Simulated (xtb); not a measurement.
# CH6N2Te (SMILES NC(N)[TeH]) at 3 levels

Wanted: a comparison of 3 runs (GFN-FF, GFN0-xTB, GFN1-xTB) of CH6N2Te. 

Program for the calculation: xtb 6.7.1.

1 further run of the same task is left out (set aside as unsound or not needed).

## Step 1: The molecule

CH6N2Te has 10 atoms, charge 0, and is taken as a singlet. SMILES: `NC(N)[TeH]`. Geometry: optimised at GFN2-xTB. This is one conformer, not always the lowest.

Bond lengths: N1–C2 1.431 Å, C2–N3 1.434 Å, C2–Te4 2.225 Å, N1–H5 1.015 Å, N1–H6 1.012 Å, C2–H7 1.089 Å, N3–H8 1.015 Å, N3–H9 1.016 Å, Te4–H10 1.657 Å. Some angles: N1–C2–N3 113.0°, N1–C2–Te4 116.3°, N3–C2–Te4 103.5°, N1–C2–H7 108.0°, N3–C2–H7 108.7°, Te4–C2–H7 106.9°, C2–N1–H5 111.8°, C2–N1–H6 112.1°, C2–N3–H8 110.8°, C2–N3–H9 109.5°.

## Step 2: Energy and forces at GFN-FF (run 1)

Input file input.xyz:

```xyz
10

N     -0.92861     0.69002     0.32968
C      0.31250    -0.01881     0.25595
N      0.18543    -1.40729     0.59308
Te     1.31248    -0.05481    -1.73158
H     -1.59869     0.35029    -0.35256
H     -0.80648     1.68619     0.20236
H      1.00779     0.44717     0.95262
H     -0.03035    -1.52021     1.57822
H     -0.58191    -1.81465     0.06722
H      1.21114     1.59099    -1.89208
```

Run with:

```bash
xtb input.xyz --uhf 0 --grad --gfnff --parallel 1 | tee run.log
```

The program printed:

```text
* xtb version 6.7.1
[...]
         ::                     SUMMARY                     ::
         :::::::::::::::::::::::::::::::::::::::::::::::::::::
         :: total energy              -1.254432543671 Eh    ::
         :: gradient norm              0.030482212885 Eh/a0 ::
         ::.................................................::
         :: bond energy               -1.294539918771 Eh    ::
         :: angle energy               0.005389548885 Eh    ::
         :: torsion energy             0.000934044883 Eh    ::
         :: repulsion energy           0.075532850265 Eh    ::
         :: electrostat energy        -0.036606995248 Eh    ::
         :: dispersion energy         -0.004601535011 Eh    ::
         :: HB energy                 -0.000000055547 Eh    ::
         :: XB energy                  0.000000000000 Eh    ::
         :: bonded atm energy         -0.000540483127 Eh    ::
         :: external energy            0.000000000000 Eh    ::
         :: add. restraining           0.000000000000 Eh    ::
         :: total charge              -0.000000000000 e     ::
[...]
molecular dipole:
                 x           y           z       tot (Debye)
 q only:       -0.111       0.188      -0.238       0.820
           -------------------------------------------------
          | TOTAL ENERGY               -1.254432543671 Eh   |
          | GRADIENT NORM               0.030482212885 Eh/α |
           -------------------------------------------------
########################################################################
[WARNING] Runtime exception occurred
-1- gfnff_setup: Could not read topology file.
########################################################################
[...]
```

Standard error:

```text
normal termination of xtb
```

It took 0.014 s on 1 thread of Arm Neoverse V1, shared host.

## Step 3: Energy and gradient at GFN0-xTB (run 2)

Input file start.xyz:

```xyz
10
CH6N2Te
N     -0.92861000     0.69002000     0.32968000
C      0.31250000    -0.01881000     0.25595000
N      0.18543000    -1.40729000     0.59308000
Te     1.31248000    -0.05481000    -1.73158000
H     -1.59869000     0.35029000    -0.35256000
H     -0.80648000     1.68619000     0.20236000
H      1.00779000     0.44717000     0.95262000
H     -0.03035000    -1.52021000     1.57822000
H     -0.58191000    -1.81465000     0.06722000
H      1.21114000     1.59099000    -1.89208000
```

Run with:

```bash
xtb start.xyz --grad --gfn0 -u 0 | tee xtb.out
```

The program printed:

```text
* xtb version 6.7.1
[...]
          :  # basis functions                  34          :
[...]
          :  # electrons                        26          :
[...]
 Zeroth order Hamiltonian       ...        0 min,  0.000 sec ( 18.333%)
[...]
         ::                     SUMMARY                     ::
         :::::::::::::::::::::::::::::::::::::::::::::::::::::
         :: total energy             -14.454539073382 Eh    ::
         :: gradient norm              0.029036668921 Eh/a0 ::
         :: HOMO-LUMO gap              3.559986984180 eV    ::
         ::.................................................::
         :: H0 energy                -14.431595458033 Eh    ::
         :: repulsion energy           0.136619861242 Eh    ::
         :: electrostat energy        -0.132037548481 Eh    ::
         :: -> Gsolv                   0.000000000000 Eh    ::
         ::    -> Gsasa                0.000000000000 Eh    ::
         ::    -> Gshift               0.000000000000 Eh    ::
         :: dispersion energy         -0.002447732372 Eh    ::
         :: short-range corr.         -0.025078195737 Eh    ::
         :: add. restraining           0.000000000000 Eh    ::
         :: total charge               0.000000000000 e     ::
         :::::::::::::::::::::::::::::::::::::::::::::::::::::
[...]
        13        2.0000           -0.4113238             -11.1927 (HOMO)
        14                         -0.2804967              -7.6327 (LUMO)
[...]
          | TOTAL ENERGY              -14.454539073382 Eh   |
          | GRADIENT NORM               0.029036668921 Eh/α |
          | HOMO-LUMO GAP               3.559986984180 eV   |
           -------------------------------------------------
[...]
```

Standard error:

```text
normal termination of xtb
```

Wall time 0.026 s (1 thread of Arm Neoverse V1, shared host).

## Step 4: Energy and forces at GFN1-xTB (run 3)

Input file xcontrol:

```
$chrg 0
$spin 0
$end
```

Input file struc.tmol:

```
$coord
     -1.754818576589      1.303948820514      0.623004908767  n
      0.590539413946     -0.035545748404      0.483675401598  c
      0.350411915289     -2.659392677925      1.120758769993  n
      2.480227744049     -0.103575888891     -3.272211962879  te
     -3.021086258178      0.661952164195     -0.666241842498  h
     -1.524026324988      3.186437294083      0.382404978579  h
      1.904447091137      0.845028831149      1.800190900841  h
     -0.057353187882     -2.872780551917      2.982403564407  h
     -1.099650529181     -3.429191512052      0.127027390097  h
      2.288722898579      3.006535367018     -3.575513005882  h
$end
```

Run with:

```bash
xtb --gfn1 --json --grad --input xcontrol -- struc.tmol | tee run.log
```

The program printed:

```text
* xtb version 6.7.1
[...]
          :  # basis functions                  34          :
[...]
          :  # electrons                        26          :
[...]
          :  Hamiltonian                  GFN1-xTB          :
[...]
          :  net charge                          0          :
          :  unpaired electrons                  0          :
[...]
   *** convergence criteria satisfied after 9 iterations ***
[...]
         ::                     SUMMARY                     ::
         :::::::::::::::::::::::::::::::::::::::::::::::::::::
         :: total energy             -15.525674447671 Eh    ::
         :: gradient norm              0.018876381555 Eh/a0 ::
         :: HOMO-LUMO gap              3.906968125026 eV    ::
         ::.................................................::
         :: SCC energy               -15.643037178359 Eh    ::
         :: -> electrostatic           0.035003615430 Eh    ::
         :: repulsion energy           0.120844113245 Eh    ::
         :: dispersion energy         -0.003481382558 Eh    ::
         :: halogen bond corr.         0.000000000000 Eh    ::
         :: add. restraining           0.000000000000 Eh    ::
         :: total charge               0.000000000000 e     ::
         :::::::::::::::::::::::::::::::::::::::::::::::::::::
[...]
        13        2.0000           -0.3533027              -9.6139 (HOMO)
        14                         -0.2097242              -5.7069 (LUMO)
[...]
          | TOTAL ENERGY              -15.525674447671 Eh   |
          | GRADIENT NORM               0.018876381555 Eh/α |
          | HOMO-LUMO GAP               3.906968125026 eV   |
           -------------------------------------------------
[...]
```

Standard error:

```text
normal termination of xtb
```

It took 0.026 s on 1 thread of Arm Neoverse V1, shared host.

## Step 5: The series

```csv
run,level,energy (Eh),dipole moment (D),dispersion energy (kJ/mol),largest force (eV/Å),wall time
1,GFN-FF,-1.254433,0.82,-12.08,1.062,0.014 s
2,GFN0-xTB,-14.454539,3.10,-6.43,0.923,0.026 s
3,GFN1-xTB,-15.525674,2.06,-9.14,0.620,0.026 s
```

## Step 6: What came out

| quantity | value |
| --- | --- |
| run 3: total energy | -15.52567 Eh |
| run 3: dipole moment | 2.06 D |
| run 3: HOMO energy | -9.61 eV |
| run 3: LUMO energy | -5.71 eV |
| run 3: HOMO–LUMO gap | 3.91 eV |
| run 3: dispersion energy | -9.14 kJ/mol |
| run 3: largest force on an atom | 0.620 eV/Å |

The dipole moment (its size) runs from 0.82 D (GFN-FF) to 3.10 D (GFN0-xTB). Force-field and semi-empirical energies have zeros of their own, so their totals don't compare. All runs together took 0.066 s, the longest 0.026 s.
